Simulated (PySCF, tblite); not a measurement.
# C₆H₁₀AlAsO: geometry, infrared bands and NMR shifts

Wanted: the infrared bands and NMR shifts of C₆H₁₀AlAsO (`[CH3][Al]([AsH2])[CH2]c1ccco1`), by calculation.

The runs use tblite 0.8.0 and PySCF 2.14.0, with density-fitted response routines of our own; the level of theory stands in each step. All values are computed, except where a source is named. Atoms count from 0, in the outputs and in this text.

## 1. The molecule as given

19 atoms, charge 0, multiplicity 1; geometry from: force field or distance geometry start.

Bonds of the start (Å): C0–Al1 1.98, Al1–As2 2.44, Al1–C3 2.00, C3–C4 1.49, C4–C5 1.38, C5–C6 1.38, C6–C7 1.39, C7–O8 1.32, O8–C4 1.31, C0–H9 1.12, C0–H10 1.11, C0–H11 1.10, As2–H12 1.56, As2–H13 1.56, C3–H14 1.12, C3–H15 1.10, C5–H16 1.08, C6–H17 1.07, C7–H18 1.08.

## 2. Relaxing the molecule with GFN2-xTB

The job: settings as JSON, then the geometry in Å.

```
{"job": {"kind": "relax", "xc": "GFN2-xTB", "basis": "xTB"}, "charge": 0, "multiplicity": 1}
C     -3.040700    -1.282500    -1.361600
Al    -1.453600    -0.298900    -0.704900
As    -1.295700     2.120000    -0.964900
C      0.037200    -1.309900     0.160600
C      1.119500    -0.385600     0.606500
C      2.179300     0.032000    -0.179000
C      2.899300     0.909000     0.611600
C      2.232700     0.974100     1.823900
O      1.174300     0.188200     1.779500
H     -3.764500    -0.558800    -1.807800
H     -3.542500    -1.805200    -0.516300
H     -2.741300    -2.024000    -2.123200
H     -0.172000     2.253900     0.105100
H     -2.430900     2.355800     0.084200
H     -0.366500    -1.847100     1.054900
H      0.435100    -2.059800    -0.539700
H      2.408300    -0.253400    -1.191500
H      3.799700     1.432400     0.345600
H      2.512400     1.569200     2.681200
```

Command:

```bash
$ OMP_NUM_THREADS=1 python probes_run.py task.json out
```

This one command runs all jobs of the session in turn.

Log:

```text
step      E/eV     max force
  0    -690.91024    2.470
  1    -691.07196    0.607
  2    -691.10212    0.472
  3    -691.14926    0.491
  4    -691.16132    0.488
  5    -691.17570    0.344
  6    -691.18343    0.225
  7    -691.18778    0.149
  8    -691.19022    0.122
  9    -691.19236    0.128
 10    -691.19508    0.179
 11    -691.19776    0.168
 12    -691.20003    0.137
 13    -691.20210    0.128
 14    -691.20404    0.137
 15    -691.20561    0.120
 16    -691.20671    0.097
 17    -691.20752    0.093
 18    -691.20831    0.081
 19    -691.20905    0.075
 20    -691.20963    0.066
 21    -691.21012    0.072
 22    -691.21058    0.061
 23    -691.21102    0.060
 24    -691.21149    0.067
 25    -691.21207    0.075
 26    -691.21290    0.081
 27    -691.21400    0.078
 28    -691.21515    0.069
 29    -691.21603    0.055
 30    -691.21664    0.057
 31    -691.21717    0.057
 32    -691.21767    0.051
 33    -691.21816    0.053
 34    -691.21871    0.060
 35    -691.21945    0.083
 36    -691.22042    0.098
 37    -691.22151    0.082
 38    -691.22261    0.085
 39    -691.22373    0.082
 40    -691.22504    0.135
 41    -691.22652    0.147
 42    -691.22797    0.097
 43    -691.22867    0.157
 44    -691.23042    0.154
 45    -691.23195    0.111
 46    -691.23551    0.091
 47    -691.23672    0.123
 48    -691.23996    0.168
 49    -691.24368    0.163
 50    -691.24516    0.405
 51    -691.25227    0.137
 52    -691.25740    0.134
 53    -691.26231    0.257
 54    -691.26743    0.163
 55    -691.27149    0.155
 56    -691.27686    0.195
 57    -691.28044    0.141
 58    -691.28271    0.129
 59    -691.28678    0.089
 60    -691.28776    0.070
 61    -691.28914    0.066
 62    -691.29052    0.075
 63    -691.29145    0.076
 64    -691.29251    0.070
 65    -691.29330    0.070
 66    -691.29374    0.054
 67    -691.29399    0.042
 68    -691.29420    0.048
 69    -691.29445    0.047
 70    -691.29477    0.045
 71    -691.29517    0.054
 72    -691.29558    0.056
 73    -691.29600    0.061
 74    -691.29651    0.056
 75    -691.29720    0.067
 76    -691.29799    0.073
 77    -691.29892    0.076
 78    -691.29979    0.111
 79    -691.30079    0.087
 80    -691.30168    0.108
 81    -691.30288    0.077
 82    -691.30355    0.112
 83    -691.30455    0.080
 84    -691.30541    0.079
 85    -691.30844    0.138
 86    -691.31079    0.169
 87    -691.31430    0.178
 88    -691.31613    0.207
 89    -691.31951    0.109
 90    -691.32176    0.099
 91    -691.32427    0.104
 92    -691.32788    0.122
 93    -691.33105    0.111
 94    -691.33341    0.105
 95    -691.33468    0.061
 96    -691.33533    0.048
 97    -691.33573    0.042
 98    -691.33599    0.033
 99    -691.33628    0.034
100    -691.33668    0.040
101    -691.33725    0.055
102    -691.33788    0.064
103    -691.33858    0.070
104    -691.33931    0.066
105    -691.34006    0.076
106    -691.34087    0.086
107    -691.34179    0.096
108    -691.34278    0.089
109    -691.34369    0.058
110    -691.34430    0.054
111    -691.34468    0.050
112    -691.34510    0.042
113    -691.34562    0.042
114    -691.34618    0.058
115    -691.34665    0.054
116    -691.34717    0.066
117    -691.34788    0.066
118    -691.34907    0.071
119    -691.35012    0.077
120    -691.35100    0.079
121    -691.35165    0.052
122    -691.35220    0.050
123    -691.35246    0.110
124    -691.35290    0.066
125    -691.35321    0.035
126    -691.35362    0.036
127    -691.35393    0.037
128    -691.35434    0.046
129    -691.35491    0.040
130    -691.35566    0.050
131    -691.35646    0.055
132    -691.35729    0.073
133    -691.35758    0.099
134    -691.35848    0.055
135    -691.35888    0.044
136    -691.35943    0.044
137    -691.35972    0.046
138    -691.36029    0.064
139    -691.36098    0.087
140    -691.36216    0.105
141    -691.36367    0.111
142    -691.36542    0.093
143    -691.36710    0.093
144    -691.36745    0.188
145    -691.36953    0.154
146    -691.37069    0.091
147    -691.37232    0.107
148    -691.37296    0.066
149    -691.37337    0.039
150    -691.37358    0.034
151    -691.37369    0.024
152    -691.37375    0.016
153    -691.37380    0.017
154    -691.37384    0.020
155    -691.37390    0.026
156    -691.37398    0.025
157    -691.37409    0.028
158    -691.37427    0.038
159    -691.37454    0.045
160    -691.37495    0.053
161    -691.37553    0.056
162    -691.37623    0.054
163    -691.37671    0.075
164    -691.37680    0.144
165    -691.37773    0.052
166    -691.37809    0.042
167    -691.37865    0.046
168    -691.37917    0.059
169    -691.37975    0.053
170    -691.37961    0.099
171    -691.38028    0.076
172    -691.38059    0.059
173    -691.38090    0.036
174    -691.38132    0.052
175    -691.38176    0.046
176    -691.38254    0.086
177    -691.38325    0.085
178    -691.38454    0.169
179    -691.38309    0.268
180    -691.38776    0.208
181    -691.39007    0.215
182    -691.39383    0.231
183    -691.39977    0.194
184    -691.41761    0.265
185    -691.43252    0.396
186    -691.44043    0.821
187    -691.45109    0.969
188    -691.44997    0.994
189    -691.48586    0.337
190    -691.49788    0.604
191    -691.50972    0.561
192    -691.52970    0.883
193    -691.54923    0.460
194    -691.56058    0.338
195    -691.57012    0.195
196    -691.57542    0.280
197    -691.58083    0.217
198    -691.58588    0.179
199    -691.58924    0.250
200    -691.59333    0.161
201    -691.59562    0.174
202    -691.59741    0.105
203    -691.59889    0.093
204    -691.60016    0.068
205    -691.60123    0.105
206    -691.60197    0.089
207    -691.60271    0.069
208    -691.60341    0.050
209    -691.60399    0.081
210    -691.60476    0.086
211    -691.60567    0.084
212    -691.60658    0.066
213    -691.60769    0.064
214    -691.60868    0.075
215    -691.60964    0.066
216    -691.61057    0.069
217    -691.61146    0.066
218    -691.61225    0.062
219    -691.61306    0.071
220    -691.61401    0.083
221    -691.61517    0.075
222    -691.61633    0.082
223    -691.61730    0.087
224    -691.61800    0.077
225    -691.61858    0.057
226    -691.61908    0.084
227    -691.61955    0.082
228    -691.61997    0.054
229    -691.62029    0.035
230    -691.62053    0.041
231    -691.62074    0.041
232    -691.62095    0.042
233    -691.62115    0.031
234    -691.62130    0.024
235    -691.62143    0.025
236    -691.62156    0.028
237    -691.62175    0.033
238    -691.62204    0.038
239    -691.62241    0.044
240    -691.62276    0.046
241    -691.62310    0.043
242    -691.62346    0.041
243    -691.62391    0.049
244    -691.62436    0.040
245    -691.62473    0.040
246    -691.62499    0.041
247    -691.62520    0.035
248    -691.62545    0.032
249    -691.62570    0.033
250    -691.62590    0.024
251    -691.62604    0.027
252    -691.62615    0.031
253    -691.62627    0.027
254    -691.62643    0.025
255    -691.62674    0.030
256    -691.62688    0.026
257    -691.62712    0.031
258    -691.62731    0.031
259    -691.62747    0.036
260    -691.62754    0.027
261    -691.62771    0.028
262    -691.62782    0.018
263    -691.62793    0.020
264    -691.62802    0.022
265    -691.62811    0.019
266    -691.62819    0.017
267    -691.62826    0.018
268    -691.62834    0.024
269    -691.62841    0.023
270    -691.62848    0.022
271    -691.62857    0.021
272    -691.62867    0.024
273    -691.62878    0.027
274    -691.62889    0.026
275    -691.62899    0.022
276    -691.62907    0.020
277    -691.62912    0.019
278    -691.62916    0.015
279    -691.62920    0.012
280    -691.62923    0.014
281    -691.62926    0.015
282    -691.62929    0.011
283    -691.62932    0.010
```

It took 5.1 s on 1 thread of Arm Neoverse N1, shared host.

Relaxation path: (not every step is listed)

```
step  energy from step 0 (eV)  largest force (eV/Å)
   0                   0.0000                2.4699
   1                  -0.1617                0.6071
   2                  -0.1919                0.4717
   3                  -0.2390                0.4914
   4                  -0.2511                0.4880
   5                  -0.2655                0.3440
   6                  -0.2732                0.2252
   7                  -0.2775                0.1490
   8                  -0.2800                0.1216
  35                  -0.3092                0.0829
  62                  -0.3803                0.0748
  89                  -0.4093                0.1088
 116                  -0.4369                0.0656
 143                  -0.4569                0.0928
 170                  -0.4694                0.0990
 197                  -0.6706                0.2173
 224                  -0.7078                0.0768
 251                  -0.7158                0.0272
 278                  -0.7189                0.0145
 279                  -0.7190                0.0122
 280                  -0.7190                0.0139
 281                  -0.7190                0.0147
 282                  -0.7190                0.0110
 283                  -0.7191                0.0098
```

Distances of close pairs at the start and the end, largest changes first:

```
   bond  before (Å)  after (Å)  change (Å)
 Al1–O8       3.649      2.058      -1.591
  C4–O8       1.307      1.367      +0.060
As2–H13       1.564      1.511      -0.053
 Al1–C3       1.998      2.049      +0.050
  C5–C6       1.383      1.422      +0.039
As2–H12       1.557      1.519      -0.038
  C7–O8       1.319      1.352      +0.033
  C6–C7       1.385      1.355      -0.030
```

The final coordinates are the input of the step that follows.

(Continued in part 2 of 2.)
